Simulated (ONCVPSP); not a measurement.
# Pseudopotential generation for titanium: ONCV, LDA (Perdew-Wang 92)

Do these settings give a usable potential? It is generated, then checked for transferability, scattering, ghosts and hardness.

Method: ONCVPSP 4.0.1, LDA (Perdew-Wang 92), scalar-relativistic.

### 1 The design

The settings as typed:

* element: titanium (Ti, Z = 22)
* type: optimised norm-conserving Vanderbilt (ONCV)
* frozen core: [Ne]
* valence charge: 12
* reference configuration: 3s2 3p6 3d2 (charge +2)
* partial waves: 3s: rc 1.20 bohr, ncon 4, nbas 8, qcut 10.8 1/bohr, 2 projectors, debl 0.4 Ha; 3p: rc 1.25 bohr, ncon 5, nbas 8, qcut 9.3 1/bohr, 3 projectors, debl 1.5 Ha; 3d: rc 2.40 bohr, ncon 4, nbas 9, qcut 7.7 1/bohr, 3 projectors, debl 2.6 Ha
* local potential: polynomial inside 0.75 bohr (lpopt 5, dvloc0 3 Ha)
* core correction: polynomial model core, fcfact 0.55

The outer shells as boxes (Hund's rule for the drawing; the calculation is spin-unpolarised):

```
[Ne] core
3s [↑↓]
3p [↑↓][↑↓][↑↓]
3d [↑ ][↑ ][  ][  ][  ]
```

### 2 The generation run

Input file Ti.dat:

```
# ATOM AND REFERENCE CONFIGURATION
# atsym  z   nc   nv     iexc    psfile
  Ti 22.00    3    3  -001012      upf
#
#   n    l    f
    1    0    2.00
    2    0    2.00
    2    1    6.00
    3    0    2.00
    3    1    6.00
    3    2    2.00
#
# PSEUDOPOTENTIAL AND OPTIMIZATION
# lmax
    2
#
#   l,   rc,      ep,       ncon, nbas, qcut
    0    1.20    0.00    4    8   10.80
    1    1.25    0.00    5    8    9.30
    2    2.40    0.00    4    9    7.70
#
# LOCAL POTENTIAL
# lloc, lpopt,  rc(5),   dvloc0
    4    5    0.75    3.00
#
# VANDERBILT-KLEINMAN-BYLANDER PROJECTORs
# l, nproj, debl
    0    2    0.40
    1    3    1.50
    2    3    2.60
#
# MODEL CORE CHARGE
# icmod, fcfact, rcfact
    1    0.55    0.00
#
# LOG DERIVATIVE ANALYSIS
# epsh1, epsh2, depsh
   -4.00    5.00    0.02
#
# OUTPUT GRID
# rlmax, drl
    6.00    0.01
#
# TEST CONFIGURATIONS
# ncnf
    4
# nvcnf
#   n    l    f
    4
    3    0    2.00
    3    1    6.00
    3    2    2.00
    4    0    2.00
#
    4
    3    0    2.00
    3    1    6.00
    3    2    2.00
    4    0    1.00
#
    3
    3    0    2.00
    3    1    6.00
    3    2    1.00
#
    4
    3    0    1.00
    3    1    6.00
    3    2    2.00
    4    0    2.00
#
```

Launch:

```sh
$ oncvpsp.x < Ti.dat > Ti.out
```

What the program wrote to Ti.out (without the consistency checks and plot data):

```text
ONCVPSP  (Optimized Norm-Conservinng Vanderbilt PSeudopotential)
scalar-relativistic version 4.0.1

#   n    l    f        energy (Ha)
    1    0    2.00    -1.7905615E+02
    2    0    2.00    -2.0264338E+01
    2    1    6.00    -1.6903124E+01
    3    0    2.00    -2.8761691E+00
    3    1    6.00    -2.0126798E+00
    3    2    2.00    -7.3231406E-01

Reference configufation results
  iterations    24
  all-electron total energy (Ha)   -8.50941027D+02

Begin loop to  construct optimized pseudo wave functions
and semi-local pseudopoentials for all angular momenta

WARNING wellstate: negative energy specified for n= 4 l=  0
WARNING scattering state with energy  0.25000000
WARNING will be used for the first projector

   Wellstate for l =  0  n =  5
     eigenvalue =   0.2500
     asymptotic potential =   0.7500
     half-point radius =  3.9312

Calculating optimized projector #   1

 for l=   0

    Fraction of norm inside rc  0.730084
    Optimizing pswf for qcut=  10.81 a_B^-1,  ecut=  58.41 Ha
    Residual kinetic energy error=  3.31D-07 Ha

    Energy error per electron        Cutoff
         Ha          eV             Ha
         0.01000     0.27211       29.24
         0.00100     0.02721       38.11
         0.00010     0.00272       45.61
         0.00001     0.00027       50.96

Calculating optimized projector #   2

 for l=   0

    Fraction of norm inside rc  0.031776
    Optimizing pswf for qcut=  10.81 a_B^-1,  ecut=  58.41 Ha
    Residual kinetic energy error=  1.08D-07 Ha

    Energy error per electron        Cutoff
         Ha          eV             Ha
         0.01000     0.27211       21.34
         0.00100     0.02721       32.39
         0.00010     0.00272       40.95
         0.00001     0.00027       48.14

WARNING wellstate: negative energy specified for n= 4 l=  1
WARNING scattering state with energy  0.25000000
WARNING will be used for the first projector

   Wellstate for l =  1  n =  5
     eigenvalue =   0.2500
     asymptotic potential =   0.7500
     half-point radius =  4.7794

   Wellstate for l =  1  n =  5
     eigenvalue =   1.7500
     asymptotic potential =   2.2500
     half-point radius =  2.5661

Calculating optimized projector #   1

 for l=   1

    Fraction of norm inside rc  0.695593
    Optimizing pswf for qcut=   9.30 a_B^-1,  ecut=  43.20 Ha
    Residual kinetic energy error=  9.31D-05 Ha

    Energy error per electron        Cutoff
         Ha          eV             Ha
         0.01000     0.27211       14.51
         0.00100     0.02721       29.51
         0.00010     0.00272       43.12
         0.00001     0.00027      114.25

Calculating optimized projector #   2

 for l=   1

    Fraction of norm inside rc  0.036935
    Optimizing pswf for qcut=   9.30 a_B^-1,  ecut=  43.20 Ha
    Residual kinetic energy error=  1.50D-05 Ha

    Energy error per electron        Cutoff
         Ha          eV             Ha
         0.01000     0.27211       11.45
         0.00100     0.02721       16.38
         0.00010     0.00272       33.64
         0.00001     0.00027       45.18

Calculating optimized projector #   3

 for l=   1

    Fraction of norm inside rc  0.041923
    Optimizing pswf for qcut=   9.30 a_B^-1,  ecut=  43.20 Ha
    Residual kinetic energy error=  3.44D-05 Ha

    Energy error per electron        Cutoff
         Ha          eV             Ha
         0.01000     0.27211       13.11
         0.00100     0.02721       18.48
         0.00010     0.00272       37.89
         0.00001     0.00027       64.80

   Wellstate for l =  2  n =  6
     eigenvalue =   1.8677
     asymptotic potential =   2.3677
     half-point radius =  4.4401

   Wellstate for l =  2  n =  7
     eigenvalue =   4.4677
     asymptotic potential =   4.9677
     half-point radius =  3.8646

Calculating optimized projector #   1

 for l=   2

    Fraction of norm inside rc  0.895710
    Optimizing pswf for qcut=   7.70 a_B^-1,  ecut=  29.64 Ha
    Residual kinetic energy error=  1.46D-08 Ha

    Energy error per electron        Cutoff
         Ha          eV             Ha
         0.01000     0.27211       15.88
         0.00100     0.02721       19.48
         0.00010     0.00272       22.37
         0.00001     0.00027       24.82

Calculating optimized projector #   2

 for l=   2

    Fraction of norm inside rc  0.159991
    Optimizing pswf for qcut=   7.70 a_B^-1,  ecut=  29.64 Ha
    Residual kinetic energy error=  1.02D-06 Ha

    Energy error per electron        Cutoff
         Ha          eV             Ha
         0.01000     0.27211       18.43
         0.00100     0.02721       22.25
         0.00010     0.00272       25.20
         0.00001     0.00027       27.41

Calculating optimized projector #   3

 for l=   2

    Fraction of norm inside rc  0.133848
    Optimizing pswf for qcut=   7.70 a_B^-1,  ecut=  29.64 Ha
    Residual kinetic energy error=  4.66D-05 Ha

    Energy error per electron        Cutoff
         Ha          eV             Ha
         0.01000     0.27211       22.32
         0.00100     0.02721       25.78
         0.00010     0.00272       29.00
         0.00001     0.00027       56.08

Construct Vanderbilt / Kleinmman-Bylander projectors

B matrix Hermiticity error, ll=   0
   1   2   -2.3572E-04

  Orthonormal projector coefficients  1.8738E+01  1.6929E+00

B matrix Hermiticity error, ll=   1
   1   2   -1.5436E-04
   1   3   -2.9849E-04
   2   3   -3.9403E-05

  Orthonormal projector coefficients  1.1573E+01  5.9449E+00  1.2527E+00

B matrix Hermiticity error, ll=   2
   1   2    7.8916E-05
   1   3   -1.3317E-04
   2   3    8.3315E-05

  Orthonormal projector coefficients -3.8325E+01 -2.3003E+00 -1.1780E+00

Model core correction analysis
  based on d2Exc/dn_idn_j

d2excae - all-electron derivatives

   -3.940381D-02   -3.651982D-02   -2.682655D-02
   -3.652007D-02   -3.479733D-02   -2.667615D-02
   -2.682695D-02   -2.667622D-02   -2.462548D-02

d2excps - pseudofunction derivatives with no core correction

   -4.435340D-02   -4.102821D-02   -2.744825D-02
   -4.102859D-02   -3.862309D-02   -2.767521D-02
   -2.744848D-02   -2.767507D-02   -2.771628D-02

rms 2nd derivative error    3.199111E-03

Polynomial model core charge

d2excps - pseudofunction derivatives with core correction

   -4.045316D-02   -3.736466D-02   -2.658340D-02
   -3.736495D-02   -3.512708D-02   -2.689041D-02
   -2.658349D-02   -2.689017D-02   -2.749119D-02

rms 2nd derivative error    1.108543E-03

Pseudoatom total energy  -56.728152

Diagnostic tests using Vanderbilt-Kleinman-Bylander pseudopotentials
  1 or more projectors used as specified by nproj input data

   l    rcore       rmatch      e in        delta e   norm test  slope test

   0   1.2013686   1.2378447  -2.8761691  -0.0000178   1.0001164   1.0001376
   0   1.2013686   1.2378447   0.2500000   0.0000147   1.0003523   1.0003523

   1   1.2527434   1.2907794  -2.0126798  -0.0000127   1.0001067   1.0001347
   1   1.2527434   1.2907794   0.2500000   0.0000094   1.0002864   1.0002864
   1   1.2527434   1.2907794   1.7500000   0.0000478   1.0003530   1.0003530

   2   2.4045955   2.4776043  -0.7323141  -0.0000005   0.9999849   0.9999922
   2   2.4045955   2.4776043   1.8676859   0.0000024   1.0001100   1.0001100
   2   2.4045955   2.4776043   4.4676859   0.0000960   1.0001419   1.0001419

 Testing for bound ghosts
   n   l    E NL Schr. Eq   E Basis Diag.   E Cutoff

   1   0       -2.876187       -2.875962    181.74

   2   1       -2.012693       -2.012005    251.66

       2                      -17.179531     96.00  WARNING - GHOST(-)
   3   2       -0.732315       -0.732281     96.00

 Testing for highly-localized positive-energy ghosts
       l    <radius>/rc     E Basis Diag.   E Cutoff

Test configuration 0

   n   l     f        eae           eps        diff
   1   0  2.0000 -179.05615175
   2   0  2.0000  -20.26433794
   2   1  6.0000  -16.90312419
   3   0  2.0000   -2.87616906   -2.87618686   -1.78D-05
   3   1  6.0000   -2.01267984   -2.01269254   -1.27D-05
   3   2  2.0000   -0.73231406   -0.73231455   -4.87D-07

    Total energies and differences
      AE_ref= -8.50941027D+02  AE_tst= -8.50941027D+02  dif=  0.00D+00
      PS_ref= -5.67281521D+01  PS_tst= -5.67281521D+01  dif= -2.13D-14
      PSP excitation error=  2.13D-14

Test configuration 1

   n   l     f        eae           eps        diff
   1   0  2.0000 -178.45687637
   2   0  2.0000  -19.67795495
   2   1  6.0000  -16.31562159
   3   0  2.0000   -2.28828505   -2.28596987    2.32D-03
   3   1  6.0000   -1.42551092   -1.42358724    1.92D-03
   3   2  2.0000   -0.16405499   -0.16265756    1.40D-03
   4   0  2.0000   -0.16882006   -0.16898197   -1.62D-04

    Total energies and differences
      AE_ref= -8.50941027D+02  AE_tst= -8.51724606D+02  dif= -7.84D-01
      PS_ref= -5.67281521D+01  PS_tst= -5.75119376D+01  dif= -7.84D-01
      PSP excitation error=  2.06D-04

Test configuration 2

   n   l     f        eae           eps        diff
   1   0  2.0000 -178.73136222
   2   0  2.0000  -19.94720071
   2   1  6.0000  -16.58532779
   3   0  2.0000   -2.55900775   -2.55755580    1.45D-03
   3   1  6.0000   -1.69622116   -1.69499144    1.23D-03
   3   2  2.0000   -0.42781689   -0.42694809    8.69D-04
   4   0  1.0000   -0.38931355   -0.38938629   -7.27D-05

    Total energies and differences
      AE_ref= -8.50941027D+02  AE_tst= -8.51447921D+02  dif= -5.07D-01
      PS_ref= -5.67281521D+01  PS_tst= -5.72351143D+01  dif= -5.07D-01
      PSP excitation error=  6.81D-05

Test configuration 3

   n   l     f        eae           eps        diff
   1   0  2.0000 -179.69203829
   2   0  2.0000  -20.93074979
   2   1  6.0000  -17.56673171
   3   0  2.0000   -3.48197900   -3.46535458    1.66D-02
   3   1  6.0000   -2.60642134   -2.59159084    1.48D-02
   3   2  1.0000   -1.28396954   -1.26281886    2.12D-02

    Total energies and differences
      AE_ref= -8.50941027D+02  AE_tst= -8.49941690D+02  dif=  9.99D-01
      PS_ref= -5.67281521D+01  PS_tst= -5.57374142D+01  dif=  9.91D-01
      PSP excitation error=  8.60D-03

Test configuration 4

   n   l     f        eae           eps        diff
   1   0  2.0000 -179.14078202
   2   0  2.0000  -20.31054182
   2   1  6.0000  -16.95275265
   3   0  1.0000   -2.82712374   -2.83587452   -8.75D-03
   3   1  6.0000   -1.95197554   -1.96007100   -8.10D-03
   3   2  2.0000   -0.63896921   -0.62645459    1.25D-02
   4   0  2.0000   -0.45252929   -0.45340699   -8.78D-04

    Total energies and differences
      AE_ref= -8.50941027D+02  AE_tst= -8.49177391D+02  dif=  1.76D+00
      PS_ref= -5.67281521D+01  PS_tst= -5.49608899D+01  dif=  1.77D+00
      PSP excitation error= -3.63D-03
```

Wall time 7.4 s (1 thread, shared host).

The projector energies used in the s channel were -2.876, 0.250 Ha; the program set a typed value aside. The projector energies used in the p channel were -2.013, 0.250, 1.750 Ha; the program set a typed value aside.

All-electron and pseudo partial waves u(r) = r·R(r), from the program's wave files:

```
r (bohr)   3d AE   3d PS
   0.120  0.0512  0.0051
   0.240  0.2102  0.0388
   0.360  0.3976  0.1196
   0.480  0.5600  0.2496
   0.600  0.6797  0.4142
   0.720  0.7562  0.5877
   0.840  0.7963  0.7414
   0.960  0.8086  0.8525
   1.080  0.8012  0.9097
   1.200  0.7803  0.9145
   1.320  0.7505  0.8782
   1.440  0.7151  0.8170
   1.560  0.6764  0.7463
   1.680  0.6360  0.6772
   1.800  0.5951  0.6156
   1.920  0.5544  0.5628
   2.040  0.5147  0.5173
   2.160  0.4763  0.4768
   2.280  0.4394  0.4395
   2.400  0.4044  0.4044
   2.520  0.3712  0.3712
   2.640  0.3400  0.3400
   2.760  0.3108  0.3108
   2.880  0.2836  0.2836
   3.000  0.2582  0.2582
   3.120  0.2348  0.2348
```

Densities times 4π (e/bohr³); a dash where the program caps the true core:

```
r (bohr)  pseudo valence  true core  model core
   0.120           1.105          –       190.9
   0.360           8.379      132.8       89.05
   0.600           15.28      7.432       7.432
   0.840            13.8     0.3569      0.3569
   1.080           8.026    0.01668     0.01668
   1.320           3.784  0.0007932   0.0007932
   1.560           1.632  3.871e-05   3.871e-05
   1.800          0.6921  1.923e-06   1.923e-06
   2.040          0.3045      1e-07       1e-07
   2.280          0.1413          0           0
   2.520         0.06881          0           0
   2.760         0.03498          0           0
   3.000         0.01846          0           0
```

### 3 Transferability, from the output's test configurations

Energies count from the reference configuration 3s2 3p6 3d2; the error is all-electron less pseudo.

```tsv
valence configuration	charge	ΔE all-electron (eV)	error AE − PS (meV)
3s2 3p6 3d2 4s2	0	-21.322	+5.6
3s2 3p6 3d2 4s1	+1	-13.793	+1.9
3s2 3p6 3d1	+3	27.193	+234
3s1 3p6 3d2 4s2	+1	47.991	-99
```

### 4 Scattering by logarithmic derivatives

Taken from the files of the generation run. The phase is arctan(r·R′/R) of the radial function R, unwrapped, with energies in Ha. A pole is an energy at which the radial function vanishes at the test radius. The pseudo phase is shifted by a multiple of π to meet the all-electron one at the reference energy. Levels narrower than the energy grid can be missing from the poles. The last column is the largest difference on the grid between −0.5 and +0.5 Ha.

| channel | radius (bohr) | reference (Ha) | poles AE | poles PS | window around the reference with phases within 0.05 rad (Ha) | largest difference near zero (rad) |
| --- | --- | --- | --- | --- | --- | --- |
| s | 1.22 | -2.88 | -0.49 | -0.49 | the whole range | 0.000 |
| p | 1.27 | -2.01 | 0.06 | 0.06 | the whole range | 0.000 |
| d | 2.43 | -0.73 | -0.57, 2.13 | -0.56, 2.13 | the whole range | 0.009 |

Phases (rad) along the scan:

```
E (Ha)    d AE    d PS    s AE    s PS
 -3.98   1.385   1.386  -0.476  -0.476
 -3.50   1.367   1.368  -0.874  -0.874
 -3.02   1.344   1.345  -1.122  -1.122
 -2.54   1.311   1.311  -1.277  -1.277
 -2.06   1.258   1.258  -1.380  -1.380
 -1.58   1.151   1.153  -1.455  -1.455
 -1.10   0.734   0.737  -1.513  -1.513
 -0.62  -1.488  -1.487  -1.560  -1.560
 -0.14  -1.999  -1.997  -1.600  -1.600
  0.34  -3.154  -3.145  -1.637  -1.637
  0.82  -4.285  -4.283  -1.673  -1.673
  1.30  -4.543  -4.543  -1.708  -1.708
  1.78  -4.655  -4.655  -1.746  -1.746
  2.26  -4.732  -4.732  -1.786  -1.787
  2.74  -4.809  -4.809  -1.834  -1.834
  3.22  -4.927  -4.926  -1.891  -1.892
  3.70  -5.285  -5.284  -1.964  -1.966
  4.18  -7.035  -7.035  -2.064  -2.068
  4.66  -7.580  -7.580  -2.208  -2.217
```

### 5 Plane-wave cutoff and ghosts

From the same output: the cutoffs (Ha) at which the residual kinetic energy of the hardest occupied pseudo-wave falls to 1 and 0.1 mHa per electron are 38 Ha and 46 Ha.

The program's own ghost test: GHOST(-) flagged for d at -467.5 eV; no localised positive-energy state flagged.

Cutoff (Ha) at which the first wave of each channel reaches a given error (Ha per electron):

```
  error     s      p     d
1.0e-02  29.2   14.5  15.9
3.2e-03  34.0   17.2  17.9
1.0e-03  38.1   29.5  19.5
3.2e-04  41.9   36.7  21.1
1.0e-04  45.6   43.1  22.4
3.2e-05  48.4   92.4  23.6
1.0e-05  51.0  114.3  24.8
```

### 6 Summary of results

```
                                                quantity                                            value
  cutoffs for 1 and 0.1 mHa per electron, occupied waves                                  38 Ha and 46 Ha
                                            bound ghosts                                  d at -467.48 eV
                                          GHOST(+) flags                               none at low energy
                            largest test error (AE − PS)                        +234 meV, for 3s2 3p6 3d1
largest phase difference near zero energy, channels read                                        0.009 rad
 rms error of d²Exc/dn², without and with the model core                                3.20 and 1.11 mHa
                 projector energies reset by the program  s: -2.876, 0.250 Ha; p: -2.013, 0.250, 1.750 Ha
```

**Reading.** It has a bound ghost (d), a state that the atom doesn't have, and that rules the file out. By total energies transferability is poor: the largest error is 234 meV on 27.2 eV, for 3s2 3p6 3d1. The potential is hard: the looser tolerance needs 38 Ha. At the looser tolerance the 3s wave is the slowest; 3p needs 30 Ha. Near zero energy the phases of the channels with partial waves agree within 0.009 rad.
